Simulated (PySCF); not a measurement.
# RuO(OH)2: structure of the triplet

Aim: relax RuO(OH)2 as a triplet from a hand-made trigonal pyramidal geometry, check by its vibrations whether the end is a minimum, and collect its spectrum and constants.

Method: PBE0, basis Ru def2-SVP with ECP28, O def2-SVP, H def2-SVP, scalar-relativistic core potentials, no spin–orbit coupling, density fitting; program: PySCF 2.14.0.

### Step 1. Starting geometry

6 atoms, charge 0, spin multiplicity 3.

Bond lengths: Ru1–O2 1.710 Å, Ru1–O3 1.880 Å, Ru1–O4 1.880 Å, O3–H5 0.960 Å, O4–H6 0.960 Å. Angles: O2–Ru1–O3 99.8°, O2–Ru1–O4 99.8°, O3–Ru1–O4 99.8°, Ru1–O3–H5 130.0°, Ru1–O4–H6 130.0°.

```xyz
6
charge 0 multiplicity 3
Ru    0.0000    0.0000    0.0000
O     1.5098    0.0000    0.8028
O    -0.8300    1.4376    0.8826
O    -0.8300   -1.4376    0.8826
H    -0.4655    2.2771    1.1723
H    -1.7393   -1.5417    1.1723
```

### Step 2. First SCF at the start

The steps below are one call of a driver around PySCF. For each, scf.py gives the equivalent set-up of the SCF; relaxations use the driver's own optimiser. After this first run the driver tries any further starts and a stability analysis.

scf.py

```python
from pyscf import gto, scf, dft
mol = gto.M(atom='''
Ru     0.000000     0.000000     0.000000
O      1.509800     0.000000     0.802800
O     -0.830000     1.437600     0.882600
O     -0.830000    -1.437600     0.882600
H     -0.465500     2.277100     1.172300
H     -1.739300    -1.541700     1.172300''',
    basis={'Ru': 'def2-SVP', 'O': 'def2-SVP', 'H': 'def2-SVP'},
    ecp={'Ru': 'def2-SVP'},
    charge=0, spin=2)
mf = dft.UKS(mol, xc='PBE0')
mf.grids.atom_grid = (50, 194)
aux = {'Ru': 'def2-universal-JKFIT', 'O': 'def2-universal-JKFIT', 'H': 'def2-universal-JKFIT'}
mf = mf.density_fit(auxbasis=aux)
mf.conv_tol = 1e-08
mf.diis_space = 10
mf.max_cycle = 60
mf.init_guess = 'minao'
mf.verbose = 4
mf.kernel()
```

Launch:

```console
$ OMP_NUM_THREADS=2 python axn.py task.json out
```

The program printed:

```text
init E= -311.988324420801
[... the frontier-level lines of each cycle are left out ...]
cycle= 1 E= -320.987623285157  delta_E=   -9  |g|= 0.81  |ddm|= 2.41
cycle= 2 E= -320.13389575214  delta_E= 0.854  |g|= 1.67  |ddm|= 1.79
cycle= 3 E= -321.081794083302  delta_E= -0.948  |g|= 0.623  |ddm|=  1.4
cycle= 4 E= -321.236908975275  delta_E= -0.155  |g|= 0.221  |ddm|= 0.561
cycle= 5 E= -321.250137053955  delta_E= -0.0132  |g|= 0.127  |ddm|= 0.236
cycle= 6 E= -321.257424345855  delta_E= -0.00729  |g|= 0.0222  |ddm|= 0.114
cycle= 7 E= -321.257667799413  delta_E= -0.000243  |g|= 0.0094  |ddm|= 0.026
cycle= 8 E= -321.25774021698  delta_E= -7.24e-05  |g|= 0.00745  |ddm|= 0.0179
cycle= 9 E= -321.257810870698  delta_E= -7.07e-05  |g|= 0.00236  |ddm|= 0.0182
cycle= 10 E= -321.257855629312  delta_E= -4.48e-05  |g|= 0.00131  |ddm|= 0.0236
cycle= 11 E= -321.257874180152  delta_E= -1.86e-05  |g|= 0.000892  |ddm|= 0.0175
cycle= 12 E= -321.257881808433  delta_E= -7.63e-06  |g|= 0.000506  |ddm|= 0.012
cycle= 13 E= -321.25788519227  delta_E= -3.38e-06  |g|= 0.000366  |ddm|= 0.0092
cycle= 14 E= -321.257885977482  delta_E= -7.85e-07  |g|= 0.000232  |ddm|= 0.0031
cycle= 15 E= -321.257886745624  delta_E= -7.68e-07  |g|= 0.000157  |ddm|= 0.00445
cycle= 16 E= -321.257887121822  delta_E= -3.76e-07  |g|= 0.000152  |ddm|= 0.00344
cycle= 17 E= -321.257887196128  delta_E= -7.43e-08  |g|= 8.92e-05  |ddm|= 0.000857
cycle= 18 E= -321.257887274908  delta_E= -7.88e-08  |g|= 5.35e-05  |ddm|= 0.00149
cycle= 19 E= -321.257887298595  delta_E= -2.37e-08  |g|= 5.18e-05  |ddm|= 0.000651
cycle= 20 E= -321.257887312011  delta_E= -1.34e-08  |g|= 2.69e-05  |ddm|= 0.000743
cycle= 21 E= -321.257887315763  delta_E= -3.75e-09  |g|= 1.68e-05  |ddm|= 0.00025
Extra cycle  E= -321.257887316436  delta_E= -6.74e-10  |g|= 3.01e-05  |ddm|= 8.29e-05
converged SCF energy = -321.257887316436  <S^2> = 2.0211932  2S+1 = 3.0140957
```

This step, with its further starts and checks, ran for 16 s (2 threads of Arm Neoverse V2, shared host).

Energies from each starting density:

```
                      start  energy (Eh)
    the minimal-basis guess  -321.257887
a thermally smeared density  -321.257887
      a smeared PBE density  -321.257887
```

The test of internal stability and the other starts found no lower solution of this spin.

### Step 3. Relaxing the triplet from the trigonal pyramidal start

The program finds C1 symmetry in the start. Threshold on the gradient: 0.0003 Eh/bohr, with a further test on the energy change.


```diff
@@ -3,6 +3,6 @@
-Ru     0.000000     0.000000     0.000000
-O      1.509800     0.000000     0.802800
-O     -0.830000     1.437600     0.882600
-O     -0.830000    -1.437600     0.882600
-H     -0.465500     2.277100     1.172300
-H     -1.739300    -1.541700     1.172300''',
+Ru     0.030443    -0.004879    -0.285955
+O      1.540243    -0.004879     0.516845
+O     -0.799557     1.432721     0.596645
+O     -0.799557    -1.442479     0.596645
+H     -0.435057     2.272221     0.886345
+H     -1.708857    -1.546579     0.886345''',
@@ -19 +18,0 @@
-mf.init_guess = 'minao'
```

Energy and gradient, step by step (not every step is listed):

| step | energy (Eh) | change (kJ/mol) | largest gradient (Eh/bohr) |
| --- | --- | --- | --- |
| 0 | -321.257887 | 0.00 | 0.06669 |
| 1 | -321.280909 | -60.44 | 0.03749 |
| 2 | -321.296269 | -100.77 | 0.01987 |
| 3 | -321.298094 | -105.56 | 0.03101 |
| 4 | -321.300481 | -111.83 | 0.01744 |
| 5 | -321.301672 | -114.96 | 0.00957 |
| 6 | -321.303003 | -118.45 | 0.01991 |
| 7 | -321.303321 | -119.29 | 0.02746 |
| 8 | -321.304893 | -123.41 | 0.01287 |
| 9 | -321.305595 | -125.26 | 0.00871 |
| 10 | -321.306572 | -127.82 | 0.01884 |
| 12 | -321.308154 | -131.98 | 0.00553 |
| 14 | -321.309204 | -134.73 | 0.01922 |
| 16 | -321.311016 | -139.49 | 0.01708 |
| 18 | -321.313032 | -144.78 | 0.00964 |
| 20 | -321.313604 | -146.28 | 0.01137 |
| 22 | -321.314008 | -147.35 | 0.00466 |
| 24 | -321.314384 | -148.33 | 0.00817 |
| 26 | -321.315096 | -150.20 | 0.00906 |
| 28 | -321.315881 | -152.26 | 0.00570 |
| 30 | -321.316510 | -153.91 | 0.00172 |
| 31 | -321.316786 | -154.64 | 0.00337 |
| 32 | -321.316884 | -154.89 | 0.00221 |
| 33 | -321.316898 | -154.93 | 0.00102 |
| 34 | -321.316914 | -154.98 | 0.00134 |
| 35 | -321.316919 | -154.99 | 0.00042 |
| 36 | -321.316921 | -154.99 | 0.00027 |

The walk took 2 min.

Positions (Å) and forces (eV/Å) along the way:

```
step 0
Ru   0.030  -0.005  -0.286   1.704   0.137   3.429
O    1.540  -0.005   0.517  -1.118  -0.042  -1.662
O   -0.800   1.433   0.597  -1.424  -0.176  -0.449
O   -0.800  -1.442   0.597   0.448  -0.619  -1.169
H   -0.435   2.272   0.886   0.694  -0.019  -0.309
H   -1.709  -1.547   0.886  -0.303   0.718   0.160
step 1
Ru   0.070   0.000  -0.174   0.171  -0.291   1.927
O    1.587  -0.014   0.492   0.377   0.050  -0.604
O   -0.867   1.445   0.582  -0.779   0.216  -0.221
O   -0.825  -1.524   0.468  -1.572   0.148  -0.221
H   -0.440   2.268   0.871   0.224  -0.403  -0.303
H   -1.697  -1.469   0.958   1.580   0.280  -0.578
step 18
Ru  -0.069   0.051   0.452   0.132   0.034   0.014
O    1.570  -0.201   0.453   0.137  -0.047  -0.023
O   -0.694   1.734   0.901   0.135   0.495  -0.013
O   -1.174  -1.406   0.141   0.038  -0.010  -0.063
H   -0.513   2.512   0.342  -0.264  -0.438   0.078
H   -1.293  -1.983   0.907  -0.178  -0.035   0.008
step 36
Ru   0.072   0.045   0.516  -0.008   0.002  -0.001
O    1.708  -0.227   0.441   0.008   0.004  -0.001
O   -0.582   1.720   0.983   0.004   0.003  -0.013
O   -1.125  -1.321   0.126  -0.002   0.002   0.001
H   -0.787   2.332   0.263   0.001  -0.008   0.013
H   -1.460  -1.843   0.868  -0.003  -0.003   0.001
```

After 36 steps and 155.0 kJ/mol it ends at C2: O–H 0.967 Å (×2), Ru–O 1.660 Å, Ru–O 1.858 Å (×2); H–O–Ru 117.3° (×2), O–Ru–O 119.3°, O–Ru–O 120.4° (×2).

### Step 4. Is it a minimum? Harmonic modes

The point was taken to the finer grid, but the Hessian ran out of time, so its nature is unknown.

### Step 5. Outcome

| quantity | value |
| --- | --- |
| relaxations | 1 |
| converged | 1 |
| saddle points found | 0 |
| minima found | 0 |

In words: No minimum was confirmed: the time limit cut the work short. Nothing here is shown to be an equilibrium property yet.
